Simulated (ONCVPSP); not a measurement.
**Pseudopotential generation for copper: ONCV, PBEsol**

Task: generate the file, and judge it by its errors in other configurations, its logarithmic derivatives, its ghosts and its cutoff.

Program: ONCVPSP 4.0.1.1 (patched build). Reference atom: PBEsol, scalar-relativistic, spherical and spin-unpolarised. All values are calculated.

## (1) The atom and the settings

The settings as typed:

```json
{
  "element": "copper (Cu, Z = 29)",
  "type": "optimised norm-conserving Vanderbilt (ONCV)",
  "frozen core": "[Ar]",
  "valence charge": "11",
  "reference configuration": "3d10 4s1",
  "partial waves": "4s: rc 1.85 bohr, ncon 3, nbas 8, qcut 3.5 1/bohr, 2 projectors, debl 2.3 Ha; p scattering state at 0.4 Ha: rc 1.90 bohr, ncon 5, nbas 8, qcut 4.8 1/bohr, 3 projectors, debl 0.8 Ha; 3d: rc 1.10 bohr, ncon 4, nbas 9, qcut 13.5 1/bohr, 2 projectors, debl 2.4 Ha",
  "local potential": "polynomial inside 0.90 bohr (lpopt 5, dvloc0 2 Ha)",
  "core correction": "not asked for"
}
```

The outer shells as boxes (Hund's rule for the drawing; the calculation is spin-unpolarised):

```
[Ar] core
3d [↑↓][↑↓][↑↓][↑↓][↑↓]
4s [↑ ]
```

The nodes and maxima of the atom's own shells, from an earlier all-electron run, set the scale for the radii.

All-electron outer shells of the reference configuration (PBEsol, scalar-relativistic, ld1.x):

```tsv
shell	level (eV)	outermost node (bohr)	outermost maximum (bohr)
3p	-72.00	0.26	0.62
3d	-5.06	–	0.60
4s	-4.61	0.89	2.27
4p	-0.64	0.98	3.56
```

## (2) Generating the potential

The input, Cu.dat:

```
# ATOM AND REFERENCE CONFIGURATION
# atsym  z   nc   nv     iexc    psfile
  Cu 29.00    5    2  -116133      upf
#
#   n    l    f
    1    0    2.00
    2    0    2.00
    2    1    6.00
    3    0    2.00
    3    1    6.00
    3    2   10.00
    4    0    1.00
#
# PSEUDOPOTENTIAL AND OPTIMIZATION
# lmax
    2
#
#   l,   rc,      ep,       ncon, nbas, qcut
    0    1.85    0.00    3    8    3.50
    1    1.90    0.40    5    8    4.80
    2    1.10    0.00    4    9   13.50
#
# LOCAL POTENTIAL
# lloc, lpopt,  rc(5),   dvloc0
    4    5    0.90    2.00
#
# VANDERBILT-KLEINMAN-BYLANDER PROJECTORs
# l, nproj, debl
    0    2    2.30
    1    3    0.80
    2    2    2.40
#
# MODEL CORE CHARGE
# icmod, fcfact, rcfact
    0    0.00    0.00
#
# LOG DERIVATIVE ANALYSIS
# epsh1, epsh2, depsh
   -2.00    5.00    0.02
#
# OUTPUT GRID
# rlmax, drl
    6.00    0.01
#
# TEST CONFIGURATIONS
# ncnf
    4
# nvcnf
#   n    l    f
    2
    3    2   10.00
    4    0    0.00
#
    2
    3    2    9.00
    4    0    0.00
#
    2
    3    2    8.00
    4    0    0.00
#
    2
    3    2    7.00
    4    0    0.00
#
```

On the command line:

```sh
oncvpsp.x < Cu.dat > Cu.out
```

Output in Cu.out (without the consistency checks and plot data):

```text
ONCVPSP  (Optimized Norm-Conservinng Vanderbilt PSeudopotential)
scalar-relativistic version 4.0.1.1, modified

#   n    l    f        energy (Ha)
    1    0    2.00    -3.2497347E+02
    2    0    2.00    -3.9007500E+01
    2    1    6.00    -3.3677990E+01
    3    0    2.00    -4.2042910E+00
    3    1    6.00    -2.6459231E+00
    3    2   10.00    -1.8594224E-01
    4    0    1.00    -1.6936025E-01

Reference configufation results
  iterations    41
  all-electron total energy (Ha)   -1.65349048D+03

Begin loop to  construct optimized pseudo wave functions
and semi-local pseudopoentials for all angular momenta

   Wellstate for l =  0  n =  6
     eigenvalue =   2.1306
     asymptotic potential =   2.6306
     half-point radius =  4.0526

Calculating optimized projector #   1

 for l=   0

    Fraction of norm inside rc  0.180979
    Optimizing pswf for qcut=   3.50 a_B^-1,  ecut=   6.11 Ha
    Residual kinetic energy error=  2.98D-04 Ha

    Energy error per electron        Cutoff
         Ha          eV             Ha
         0.01000     0.27211        3.12
         0.00100     0.02721        5.11
         0.00010     0.00272       10.84
         0.00001     0.00027       50.65

Calculating optimized projector #   2

 for l=   0

    Fraction of norm inside rc  0.120611
    Optimizing pswf for qcut=   3.50 a_B^-1,  ecut=   6.11 Ha
    Residual kinetic energy error=  5.23D-03 Ha

    Energy error per electron        Cutoff
         Ha          eV             Ha
         0.01000     0.27211        5.66
         0.00100     0.02721        9.20
         0.00010     0.00272       35.13
         0.00001     0.00027       93.88

   Wellstate for l =  1  n =  5
     eigenvalue =   0.4000
     asymptotic potential =   0.9000
     half-point radius =  7.2015

   Wellstate for l =  1  n =  5
     eigenvalue =   1.2000
     asymptotic potential =   1.7000
     half-point radius =  3.8773

   Wellstate for l =  1  n =  6
     eigenvalue =   2.0000
     asymptotic potential =   2.5000
     half-point radius =  4.4825

Calculating optimized projector #   1

 for l=   1

    Fraction of norm inside rc  0.093302
    Optimizing pswf for qcut=   4.80 a_B^-1,  ecut=  11.52 Ha
    Residual kinetic energy error=  6.60D-04 Ha

    Energy error per electron        Cutoff
         Ha          eV             Ha
         0.01000     0.27211        1.39
         0.00100     0.02721        7.52
         0.00010     0.00272       45.03
         0.00001     0.00027       54.55

Calculating optimized projector #   2

 for l=   1

    Fraction of norm inside rc  0.208040
    Optimizing pswf for qcut=   4.80 a_B^-1,  ecut=  11.52 Ha
    Residual kinetic energy error=  4.30D-03 Ha

    Energy error per electron        Cutoff
         Ha          eV             Ha
         0.01000     0.27211        7.71
         0.00100     0.02721       32.42
         0.00010     0.00272       67.23
         0.00001     0.00027       75.93

Calculating optimized projector #   3

 for l=   1

    Fraction of norm inside rc  0.134509
    Optimizing pswf for qcut=   4.80 a_B^-1,  ecut=  11.52 Ha
    Residual kinetic energy error=  1.48D-02 Ha

    Energy error per electron        Cutoff
         Ha          eV             Ha
         0.01000     0.27211       12.85
         0.00100     0.02721       43.74
         0.00010     0.00272       88.22
         0.00001     0.00027       98.29

   Wellstate for l =  2  n =  5
     eigenvalue =   2.2141
     asymptotic potential =   2.7141
     half-point radius =  3.3988

Calculating optimized projector #   1

 for l=   2

    Fraction of norm inside rc  0.656064
    Optimizing pswf for qcut=  13.51 a_B^-1,  ecut=  91.28 Ha
    Residual kinetic energy error=  3.09D-05 Ha

    Energy error per electron        Cutoff
         Ha          eV             Ha
         0.01000     0.27211       64.18
         0.00100     0.02721       75.54
         0.00010     0.00272       84.86
         0.00001     0.00027      334.43

Calculating optimized projector #   2

 for l=   2

    Fraction of norm inside rc  0.058185
    Optimizing pswf for qcut=  13.51 a_B^-1,  ecut=  91.28 Ha
    Residual kinetic energy error=  1.58D-05 Ha

    Energy error per electron        Cutoff
         Ha          eV             Ha
         0.01000     0.27211       59.04
         0.00100     0.02721       73.12
         0.00010     0.00272       83.80
         0.00001     0.00027       96.37

Construct Vanderbilt / Kleinmman-Bylander projectors

B matrix Hermiticity error, ll=   0
   1   2   -8.9763E-05

  Orthonormal projector coefficients  8.4171E+00  6.6896E-01

B matrix Hermiticity error, ll=   1
   1   2   -2.5580E-05
   1   3    4.6971E-05
   2   3    3.9813E-05

  Orthonormal projector coefficients -5.3157E+01 -1.1964E+01  3.1520E+00

B matrix Hermiticity error, ll=   2
   1   2   -2.5896E-04

  Orthonormal projector coefficients -1.3743E+01 -3.8629E+00

Pseudoatom total energy  -48.791862

Diagnostic tests using Vanderbilt-Kleinman-Bylander pseudopotentials
  1 or more projectors used as specified by nproj input data

   l    rcore       rmatch      e in        delta e   norm test  slope test

   0   1.8572085   1.9135974  -0.1693602   0.0000137   1.0000518   0.9998160
   0   1.8572085   1.9135974   2.1306397   0.0000884   1.0002532   1.0002532

   1   1.9021843   1.9599387   0.4000000   0.0000040   1.0000935   1.0000935
run_diag: lschvkbbe ERROR   2   2   1  60  1.19999999E+00  1.07389262E+00
   1   1.9021843   1.9599387   1.2000000  -0.1261074   0.0178403   0.0234962
run_diag: lschvkbbe ERROR   3   2   1  60  2.00000000E+00  1.75000000E+00
   1   1.9021843   1.9599387   2.0000000  -0.2500000   0.0469972   0.0706471

   2   1.1036626   1.1371722  -0.1859422  -0.0000046   1.0001333   1.0001374
   2   1.1036626   1.1371722   2.2140578   0.0000132   1.0003559   1.0003559

 Testing for bound ghosts
   n   l    E NL Schr. Eq   E Basis Diag.   E Cutoff

       0                       -1.971537     75.34  WARNING - GHOST(-)
   1   0       -0.169347       -0.147525     75.34

       1                       -2.866978    108.57  WARNING - GHOST(-)
   2   1       -0.023371        0.053621    108.57

   3   2       -0.185947       -0.170514    363.70

 Testing for highly-localized positive-energy ghosts
       l    <radius>/rc     E Basis Diag.   E Cutoff

       1        0.438895        5.816556    108.57  WARNING - GHOST(+)

Test configuration 0

   n   l     f        eae           eps        diff
   1   0  2.0000 -324.97347039
   2   0  2.0000  -39.00749990
   2   1  6.0000  -33.67798976
   3   0  2.0000   -4.20429104
   3   1  6.0000   -2.64592314
   3   2 10.0000   -0.18594224   -0.18594683   -4.59D-06
   4   0  1.0000   -0.16936025   -0.16934659    1.37D-05

    Total energies and differences
      AE_ref= -1.65349048D+03  AE_tst= -1.65349048D+03  dif=  0.00D+00
      PS_ref= -4.87918622D+01  PS_tst= -4.87918622D+01  dif= -9.24D-14
      PSP excitation error=  9.24D-14

Test configuration 1

   n   l     f        eae           eps        diff
   1   0  2.0000 -325.28907822
   2   0  2.0000  -39.31314948
   2   1  6.0000  -33.98450218
   3   0  2.0000   -4.51954537
   3   1  6.0000   -2.96243084
   3   2 10.0000   -0.50135177   -0.49964706    1.70D-03

    Total energies and differences
      AE_ref= -1.65349048D+03  AE_tst= -1.65319260D+03  dif=  2.98D-01
      PS_ref= -4.87918622D+01  PS_tst= -4.84937255D+01  dif=  2.98D-01
      PSP excitation error= -2.59D-04

Test configuration 2

   n   l     f        eae           eps        diff
   1   0  2.0000 -325.91458699
   2   0  2.0000  -39.95090070
   2   1  6.0000  -34.62084051
   3   0  2.0000   -5.14282741
   3   1  6.0000   -3.58067272
   3   2  9.0000   -1.08797326   -1.08798181   -8.56D-06

    Total energies and differences
      AE_ref= -1.65349048D+03  AE_tst= -1.65240935D+03  dif=  1.08D+00
      PS_ref= -4.87918622D+01  PS_tst= -4.77118221D+01  dif=  1.08D+00
      PSP excitation error=  1.09D-03

Test configuration 3

psatom: WARNING lschvkbb convergence error n,l,iter=   3   2   3
ea(ii),et,emin,emax -1.859468E-01 -2.045415E-01 -2.045415E-01 -2.045415E-01
run_config: WARNING for fully non-local PS atom, stg. 1
 WARNING no output for configuration 4

Test configuration 4

psatom: WARNING lschvkbb convergence error n,l,iter=   3   2   3
ea(ii),et,emin,emax -1.859468E-01 -2.045415E-01 -2.045415E-01 -2.045415E-01
run_config: WARNING for fully non-local PS atom, stg. 1
 WARNING no output for configuration 5
```

It took 5.5 s on 1 thread of Neoverse-N1, shared host.

All-electron and pseudo partial waves u(r) = r·R(r), from the program's wave files:

```tsv
r (bohr)	4s AE	4s PS
0.095	0.0765	0.0060
0.190	0.1389	0.0134
0.285	-0.0075	0.0235
0.380	-0.1607	0.0372
0.475	-0.2424	0.0550
0.570	-0.2496	0.0773
0.665	-0.2032	0.1046
0.760	-0.1255	0.1369
0.855	-0.0336	0.1741
0.950	0.0614	0.2152
1.045	0.1529	0.2591
1.140	0.2371	0.3045
1.235	0.3123	0.3502
1.330	0.3780	0.3955
1.425	0.4342	0.4395
1.520	0.4814	0.4812
1.615	0.5204	0.5191
1.710	0.5519	0.5513
1.805	0.5767	0.5766
1.900	0.5954	0.5954
1.995	0.6089	0.6089
2.090	0.6177	0.6177
2.185	0.6225	0.6225
2.280	0.6237	0.6237
2.375	0.6219	0.6219
2.470	0.6174	0.6174
```

## (3) Transferability, from the output's test configurations

2 tests gave no usable energy difference (3d8 4s0; 3d7 4s0).

Energies count from the reference configuration 3d10 4s1; the error is all-electron less pseudo.

```tsv
valence configuration	charge	ΔE all-electron (eV)	error AE − PS (meV)
3d10 4s0	+1	8.106	-7.0
3d9 4s0	+2	29.419	+30
```

## (4) Logarithmic derivatives

Taken from the files of the generation run. The phase is arctan(r·R′/R) of the radial function R, unwrapped, with energies in Ha. A pole is an energy at which the radial function vanishes at the test radius. The pseudo phase is shifted by a multiple of π to meet the all-electron one at the reference energy. Levels narrower than the energy grid can be missing from the poles. The last column is the largest difference on the grid between −0.5 and +0.5 Ha.

| channel | radius (bohr) | reference (Ha) | poles AE | poles PS | window around the reference with phases within 0.05 rad (Ha) | largest difference near zero (rad) |
| --- | --- | --- | --- | --- | --- | --- |
| s | 1.88 | -0.17 | 2.50 | -1.96, 2.50 | -1.9 to 4.6 | 0.000 |
| p | 1.93 | 0.40 | 3.02 | 3.02 | the whole range | 0.000 |
| d | 1.12 | -0.19 | 1.31 | 1.31 | the whole range | 0.000 |

Phases (rad) along the scan:

```tsv
E (Ha)	s AE	s PS	p AE	p PS
-1.98	1.141	3.618	1.260	1.253
-1.62	1.057	1.061	1.200	1.197
-1.26	0.924	0.925	1.126	1.125
-0.90	0.691	0.691	1.018	1.018
-0.54	0.254	0.254	0.840	0.840
-0.18	-0.385	-0.385	0.508	0.508
0.18	-0.880	-0.880	-0.081	-0.081
0.54	-1.149	-1.149	-0.695	-0.695
0.90	-1.300	-1.300	-1.054	-1.054
1.26	-1.395	-1.395	-1.245	-1.245
1.62	-1.461	-1.462	-1.359	-1.359
1.98	-1.512	-1.512	-1.435	-1.435
2.34	-1.554	-1.554	-1.491	-1.491
2.70	-1.591	-1.591	-1.536	-1.536
3.06	-1.626	-1.627	-1.575	-1.575
3.42	-1.662	-1.665	-1.611	-1.611
3.78	-1.703	-1.708	-1.648	-1.649
4.14	-1.751	-1.765	-1.688	-1.691
4.50	-1.816	-1.850	-1.737	-1.745
4.86	-1.915	-2.009	-1.804	-1.830
```

## (5) Plane-wave cutoff and ghosts

From the same output: the cutoffs (Ha) at which the residual kinetic energy of the hardest occupied pseudo-wave falls to 1 and 0.1 mHa per electron are 76 Ha and 85 Ha.

The program's own ghost test: GHOST(-) flagged for s at -53.6 eV, p at -78.0 eV; GHOST(+) flagged for p at 158.3 eV.

Cutoff (Ha) at which the first wave of each channel reaches a given error (Ha per electron):

```tsv
error	s	p	d
1.0e-02	3.1	1.4	64.2
3.2e-03	4.2	1.9	70.2
1.0e-03	5.1	7.5	75.5
3.2e-04	6.1	24.4	80.6
1.0e-04	10.8	45.0	84.9
3.2e-05	29.3	50.6	91.2
1.0e-05	50.6	54.5	334.4
```

## (6) What came out

| quantity | value |
| --- | --- |
| cutoffs for 1 and 0.1 mHa per electron, occupied waves | 76 Ha and 85 Ha |
| bound ghosts | s at -53.65 eV, p at -78.01 eV |
| GHOST(+) flags | p at 158 eV |
| largest test error (AE − PS) | +30 meV, for 3d9 4s0 (2 tests unsolved) |
| largest phase difference near zero energy, channels read | 0.000 rad |

What this shows: It has a bound ghost (s, p), a state that the atom doesn't have, and that rules the file out. By total energies transferability is fair where solved: the largest error is 30 meV on 29.4 eV, for 3d9 4s0. Of the tests 2 gave no usable energy difference, which is a warning in itself. It counts as very hard, with 76 Ha needed at the looser tolerance. At the looser tolerance the 3d wave is the slowest; 4s needs 5 Ha. Near zero energy the phases of the channels with partial waves agree within 0.001 rad. The pseudo curves have a pole with no partner nearby in the atom's: s at -1.96 Ha. The program also flags highly localised states, GHOST(+) (p). These are tests on the free atom; a crystal test is still owed.
